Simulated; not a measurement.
# TaSeS: further runs on a relaxed guess

This session takes a relaxed cell of TaSeS and sets out to compute bands, density of states and charges, tighten the relaxation, compute its phonons and repeat the electronic structure at other levels of theory.

Program: an electronic-structure code. Level of theory: DFT PBE, scalar-relativistic, plane waves, PAW, unless a step names another level. These are calculated values, not measurements.

**1. The starting structure**

It takes space group P3m1 (No. 156, trigonal). Conventional cell: a = 3.440 Å, b = 3.440 Å, c = 29.785 Å, α = 90.00°, β = 90.00°, γ = 120.00°. Around Ta (site symmetry 3m) lie 3 S at 2.48 Å and 3 Se at 2.61 Å. Around Se (site symmetry 3m) lie 3 Ta at 2.61 Å. S (site symmetry 3m) is surrounded by 3 Ta at 2.48 Å.

As a file:

```
CELL_PARAMETERS angstrom
3.44016 0.00000 0.00000
-1.72008 2.97926 0.00000
0.00000 0.00000 29.78516
ATOMIC_POSITIONS crystal
Ta 0.00000 0.00000 0.28203
Se 0.66667 0.33333 0.33893
S 0.33333 0.66667 0.23215
```

The cell was relaxed beforehand at this level, from a generated guess; it needn't be the stable form of this composition. At a tolerance of 0.05 Å it has layer group p3m1 (No. 69); it has 3.42 Å²/atom, an uncorrected energy of -0.91 eV/atom over the elements.

Only a and b are periodic; c spans vacuum, so the box's volume, pressure and space group aren't properties of the sheet.

**2. Bands, states and charges**

input.yaml

```yaml
crystal:
  lattice:
    - [3.4401589497, 2.887e-07, 0.0]
    - [-1.7200797249, 2.9792648992, 0.0]
    - [0.0, 0.0, 29.785165]
  atoms:
    - { symbol: Ta, position: [0.0, 0.0, 0.282026] }
    - { symbol: Se, position: [0.6666666667, 0.3333333333, 0.338933] }
    - { symbol: S, position: [0.3333333333, 0.6666666667, 0.232151] }
  periodic: [true, true, false]
basis:
  ecutwfc: 420
kpoints:
  mp_grid: { grid: [18, 18, 1] }
  band_path:
    path:
      - [0.0, 0.0, 0.0]
      - [0.5, 0.0, 0.0]
      - [0.33333333, 0.33333333, 0.0]
      - [0.0, 0.0, 0.0]
    npoints: 14
hamiltonian:
  xc: pbe
scf:
  occupations: { method: gaussian, width: 0.1 }
  n_extra_bands: 7
output:
  forces: true
  stress: true
  eigenvalues: true
  populations: true
  dos: { projected: true, de: 0.02, nscf_kmesh: { grid: [22, 22, 1] } }
  bader: true
  write_density: true
  write_potential: true
  elf: true
  volumetric_format: npy
```

Started as:

```
$ dft run input.yaml --threads 1 --pin off --max-ram 3072MiB --backend cpu --events-out ev --progress --plain --runs-dir out
```

The log of the run:

```text
Warning: RAYON_NUM_THREADS=1 ignored (pool sized by the plan → 1); use --threads N
scf.n_extra_bands = 7 over 18 filled bands (N_el = 35.0): the run solves 25 bands
Engine: dft, x86_64-unknown-linux-gnu
Pseudopotentials: kind: paw
Pseudopotential: Ta, paw, valence charge 13, recommended cutoff 420 eV (normal), Ta.paw
Pseudopotential: Se, paw, valence charge 16, recommended cutoff 420 eV (normal), Se.paw
Pseudopotential: S, paw, valence charge 6, recommended cutoff 420 eV (normal), S.paw
Functional definition: PBE
  parameter kappa = 0.804
  parameter beta = 0.06672455060314922
  exchange = pbe_x(kappa = kappa, mu = beta*pi^2/3)
  correlation = pbe_c(beta = beta)
Crystal: 3 atoms, lattice volume = 305.272 Å³
Basis set: ecut = 420 eV, 5943 PW (Γ), exchange–correlation on 48×48×400 points (8 copies of the dense FFT grid, shifted against one another)
Bands: 25, of which v1, the nominal top of the filled ones, is band 18 counted from 1 (17 counted from 0)
Symmetry: 6 space group operations
Space group: P3m1 (ITA 156), of the structure as read, at distance tolerance 6.7e-5 Å
k-points: 37 of 324 (time reversal used)
Non-local potential: Ta, projectors of the file, l = 0: 3, l = 1: 2, l = 2: 2, l = 3: 1
Non-local potential: Se, projectors of the file, l = 0: 2, l = 1: 2, l = 2: 3, l = 3: 1
Non-local potential: S, projectors of the file, l = 0: 2, l = 1: 2, l = 2: 2
PAW form: soft (Blöchl's): semilocal exchange-correlation on the pseudo side does not see the compensation charge
PAW one-centre angular grid: Ta, 590 points (default); XC on 64 Gauss nodes
PAW one-centre angular grid: Se, 590 points (default); XC on 64 Gauss nodes
PAW one-centre angular grid: S, 110 points (default); XC on 64 Gauss nodes
Initial density: superposition of atomic densities (neutral atoms: chi_scale 0, normalization atom), corrected by the library's trained network
Initial wavefunctions: pseudopotential atomic-orbital guess
Functional: x = pbe(κ = 0.804, μ = 0.2195149727645171), c = pbe(β = 0.06672455060314922)
SCF iter   1: F=—  HF=-16306.136114 eV  |F-HF|=—  |Δ(HF+E_count)|=         —  Δρ=1.11e-3  dr2=2.83e-2  ethr=1.77e-3  ⟨swp⟩=14.0  Hψ=7395  notcnv=0  defer=2
preconditioner: auto → LDOS  [insulator: Δε(μ)=0.122 eV  Ē_g=9.768 eV  σ=0.100 eV  W_gap=0.59  n_scr=18 (ndim 8)  ℏωp=8.8 eV  f_vac=0.767  D(μ)=1.27/eV (n_scr^D=8)  ε∞_Penn≈1.8  β→1.0]
SCF iter   2: F=—  HF=-16306.137126 eV  |F-HF|=—  |Δ(HF+E_count)|=   1.01e-3  Δρ=8.70e-4  dr2=1.43e-2  ethr=8.08e-5  ⟨swp⟩=3.1  Hψ=2187  notcnv=0  defer=89
SCF iter   3: F=—  HF=-16306.135799 eV  |F-HF|=—  |Δ(HF+E_count)|=   1.33e-3  Δρ=1.95e-4  dr2=5.74e-4  ethr=4.09e-5  ⟨swp⟩=2.6  Hψ=1145  notcnv=0  defer=89
SCF iter   4: F=—  HF=-16306.135780 eV  |F-HF|=—  |Δ(HF+E_count)|=   1.87e-5  Δρ=4.40e-5  dr2=8.74e-6  ethr=1.64e-6  ⟨swp⟩=3.4  Hψ=1468  notcnv=0  defer=89
SCF iter   5: F=—  HF=-16306.135637 eV  |F-HF|=—  |Δ(HF+E_count)|=   1.44e-4  Δρ=1.41e-5  dr2=8.04e-7  ethr=2.50e-8  ⟨swp⟩=4.2  Hψ=2085  notcnv=0  defer=89
iter 6 met the thresholds in force, and the SCF goes on: an eigenvalue changes by 12.24 meV, over its tolerance of 10.00 meV (output.eigenvalues, Limitations)
SCF iter   6: F=-16306.135638 eV  HF=-16306.135638 eV  |F-HF|=3.98e-7  |Δ(HF+E_count)|=   1.36e-6  Δρ=4.30e-6  dr2=4.96e-8  ethr=2.86e-10  ⟨swp⟩=28.8  Hψ=11722  notcnv=0
SCF iter   7: F=-16306.135638 eV  HF=-16306.135638 eV  |F-HF|=7.04e-8  |Δ(HF+E_count)|=   3.54e-7  Δρ=1.13e-6  dr2=2.61e-9  ethr=1.42e-10  ⟨swp⟩=15.1  Hψ=7417  notcnv=0
SCF 1 converged in 7 iterations: F = -16306.135638 eV  dr2 = 2.61e-9
NSCF: frozen V_eff on 43 k-points
NSCF: frozen V_eff on 52 k-points
WARN: The output density's exchange-correlation potential varies sharply where the density is thin. Do not read a vacuum level from v_tot or v_xc, or from such a field of the output density. On a cell that repeats whose density bears no net charge and no dipole along the vacuum's axis use v_es (v_loc + v_h of the components); under efield.dipole_correction with no amplitude use v_es + v_field, which holds any external_charges[].barrier, or the levels of the report's work_function block, which leave it out; under a non-zero efield.amplitude the vacuum is tilted and has no level; on a cell that repeats and bears such a dipole with no correction it is tilted too, and efield.dipole_correction with no amplitude gives each side of its ramp a level where efield: is served; in a cell that repeats whose density bears a net charge (total_charge, or a fill off its count) it is curved and has none; of a slab under crystal.periodic whose density bears no net charge use v_es, which has a level on each side, short of where the two are joined; of another it falls or rises all the way out and has none; of a slab beside external_charges read slab_vacuum_level instead, which it has where they leave it neutral. The grid or the basis barely resolves most such structure, and the values can differ between equally converged runs; as a rule a tighter scf.convergence.dr2_threshold does not remove it. Where the density itself ripples (under the LDA too) a higher basis.ecutwfc lessens it. The files hold the spikes' plane waves up to the density's cutoff. Files: v_tot_of_output_density and the like, and their columns of v_z.tsv (output.write_potential); v_xc_of_output_density and the like, and their columns of v_comp_z.tsv (output.write_potential_components). Measured: with its Gaussian average of σ = 0.25 Å subtracted twice, the exchange-correlation potential is over 0.1 eV at 2 of the grid points where the equally averaged density (valence and model cores) is under 1e-3 e/Å³, and 0.166 eV at the most among them, at an averaged density of 5.7e-10 e/Å³. The input density's (outcome.potential() and, of a run that writes arrays, v_tot and v_xc) is over 0.1 eV, so measured, at 20 points of its own thin density, 0.404 eV at the most. See output.write_potential in the manual, Limitations
SCF converged after 7 iterations
an eigenvalue changed by more than its tolerance at an iteration that met the thresholds in force, so the SCF went on 1 time: the last check found none over its tolerance
Free energy (F): -16306.135638 eV
Harris-Foulkes:  -16306.135638 eV  (|F-HF|=7.04e-8)
Internal energy: -16306.129336 eV  (E = F + TS)
E sigma→0 (E₀):  -16306.132487 eV
Entropy (-TS):   -0.006302 eV (-2.101 meV/atom)
Fermi energy:    -4.830559 eV
--- Per-component energies (eV) ---
  E_band       = -1096.350493
  E_kinetic    = 590.409185
  E_local      = -67700.791341  (includes V_loc(G=0)·N_el)
  E_nonlocal   = -553.355755
  E_hartree    = 33427.855539
  E_xc         = -419.790648
  E_vxc        = -389.631876  (∫ρ·V_xc dr)
  E_paw        = -10907.943475  (= ΣΔE_a)
  E_vpaw       = 101.305400  (= ΣTr[D̂ρ^β])
  E_aug_tail   = -0.000423  (compensation charges beyond the density's cutoff)
  E_ewald      = 29257.487583
  E_smearing   = -0.006302  (= −TS)
  E_closure    = 0.000000  (closes the sum)
  Σ components = -16306.135638   (vs F -16306.135638, Δ=0.00e0)
--- Forces (eV/Å), atoms counted from 1 ---
  atom   1  Ta    -0.00000000    -0.00000000     0.00023401
  atom   2  Se    -0.00000000     0.00000000     0.00001765
  atom   3  S      0.00000000    -0.00000000    -0.00024207
  max |Σ_I F_I| component: 9.59e-6 eV/Å
--- 2D stress c σ (N/m, compression-positive) ---
       -0.002907      -0.000000      -0.000000
       -0.000000      -0.002907       0.000000
        0.000000       0.000000       0.000000
  P = ½ c Tr σ = -0.0029 N/m
--- Band table (eV; the first three rows and the last of 37) ---
  k-point 0: bands = ["-73.7141", "-52.6472", "-52.6472", "-52.6331", "-52.6331", "-52.6246", "-40.1569", "-40.1569", "-40.1512", "-19.4806", "-18.2072", "-10.9023", "-8.4459", "-8.4459", "-7.4244", "-5.2017", "-5.2017", "-4.7159", "-4.7159", "-4.5010", "-0.9245 (-0.9252°)", "-0.9091 (-0.9091°)", "-0.9091 (-0.9091°)", "-0.2710", "0.2245"]
  k-point 1: bands = ["-73.7138", "-52.6472", "-52.6471", "-52.6331", "-52.6331", "-52.6246", "-40.1635", "-40.1584", "-40.1499", "-19.4385", "-18.1981", "-10.8502", "-8.6187", "-8.4264", "-7.2817", "-5.7027", "-5.4772", "-4.6543", "-4.4330", "-4.2869", "-1.1384 (-1.1384°)", "-0.9310 (-0.9310°)", "-0.8013 (-0.8023°)", "-0.1902", "0.3172"]
  k-point 2: bands = ["-73.7131", "-52.6472", "-52.6469", "-52.6332", "-52.6331", "-52.6245", "-40.1824", "-40.1628", "-40.1462", "-19.3153", "-18.1717", "-10.6984", "-8.9571", "-8.3754", "-7.0586", "-6.5112", "-5.8658", "-4.7500", "-4.0251", "-3.9613", "-1.5094 (-1.5094°)", "-0.9724 (-0.9724°)", "-0.5301 (-0.5320°)", "0.0258", "0.5448"]
  k-point 36: bands = ["-73.7045", "-52.6460", "-52.6457", "-52.6338", "-52.6334", "-52.6233", "-40.3077", "-40.3041", "-40.1028", "-17.6786", "-17.6419", "-10.1386", "-9.9784", "-9.7844", "-8.3474", "-8.2720", "-8.2452", "-3.5379", "-3.3689", "-3.3313", "-0.7758", "-0.6201", "1.0355", "2.8235", "3.1658"]
  ° read free of the cell's end (the report's vacuum.weakly_bound_levels)
--- Löwdin populations: 3 sites ---
  site symbol       q [e]
     0     Ta     12.4192
     1     Se     16.1741
     2      S      6.2167
  spilling = 0.005431 (of n_electrons = 35.000000)
--- Bader charges: 3 sites ---
  site symbol  charge [e]  shift [e]
     0     Ta      1.7277     0.0052
     1     Se     -0.7827     0.0025
     2      S     -0.9451     0.0027
  estimated error of the sums over rays = 7.4e-4 e
```

Wall time 2.3 min (1 thread of Intel Xeon Platinum 8259CL at 2.50GHz (Skylake/Cascade Lake), shared host); peak memory 0.73 GiB.

Per atom:

| atom | Löwdin electrons | Bader charge (e) | Bader volume (Å³) |
| --- | --- | --- | --- |
| Ta1 | 12.42 | +1.73 | 13.4 |
| Se2 | 16.17 | -0.78 | 29.5 |
| S3 | 6.22 | -0.95 | 26.8 |

The Löwdin counts miss 0.19 of the 35 electrons, which the atomic orbitals do not span, so they are no charges.

From bands.tsv, the levels nearest the Fermi level at the path's corners, in eV from the Fermi level:

| point | band 14 | band 15 | band 16 | band 17 | band 18 | band 19 | band 20 | band 21 |
| --- | --- | --- | --- | --- | --- | --- | --- | --- |
| Γ | -3.62 | -2.59 | -0.37 | -0.37 | 0.12 | 0.12 | 0.33 | 3.91 |
| M | -4.15 | -3.68 | -2.77 | -1.70 | -1.05 | 2.24 | 2.72 | 4.18 |
| K | -4.95 | -3.52 | -3.44 | -3.42 | 1.29 | 1.46 | 1.50 | 4.05 |
| Γ | -3.62 | -2.59 | -0.37 | -0.37 | 0.12 | 0.12 | 0.33 | 3.91 |

States per cell in windows of 1 eV, from dos.tsv and pdos.tsv (zero at the Fermi level):

```
from  to  total  Ta 5d  Se 4p  S 3p
  -6  -5   1.72   0.40   0.43  0.60
  -5  -4   3.09   0.77   0.99  1.14
  -4  -3   3.13   0.96   0.82  1.21
  -3  -2   2.53   0.33   1.25  0.82
  -2  -1   0.97   0.21   0.48  0.25
  -1   0   1.08   0.67   0.17  0.19
   0   1   1.51   1.00   0.24  0.22
   1   2   1.94   1.35   0.31  0.20
   2   3   1.56   1.30   0.10  0.06
   3   4   2.38   1.20   0.36  0.46
   4   5   2.14   0.67   0.26  0.24
```

The solved bands begin to run out at 5.1 eV, so nothing above is shown.

A further 22 or so states lie below the table's range.

Density in a lattice plane of the grid's cell (edges 3.44 and 29.79 Å, at 0.000 of the third edge), which holds Ta.

Ten even steps from '0' (0.00 e/Å³) to '9' (3.74 e/Å³):
```
000000
000000
000000
000000
000000
000000
000000
000000
000000
000000
000000
000000
000100
940004
210101
000000
000000
000000
000000
000000
```
Columns run along the first of these edges and rows up along the second, over one cell in 6 and 20 even steps from the bottom left corner. Atoms in the plane (fractional): Ta at (0.00, 0.28).

ELF in the same plane.

Ten even steps from ' ' (0.00) to '@' (0.74):
```
            
            
            
            
            
            
            
            
            
            
            
    ..--..  
..--@@@@@@--
@@%%::**::%%
==::##@@##::
  ..**%%**..
            
            
            
            
```
Columns run along the first of these edges and rows up along the second, over one cell in 6 and 20 even steps from the bottom left corner. Atoms in the plane (fractional): Ta at (0.00, 0.28).

Both are smooth fields of the valence electrons: close to the nuclei they are not physical.

Maxima of ELF outside the ion cores: 0.94 beside S, off the lines to its neighbours, 0.9 Å from S; 0.88 beside Se, off the lines to its neighbours, 0.9 Å from Se.

(Continued in part 2 of 3.)
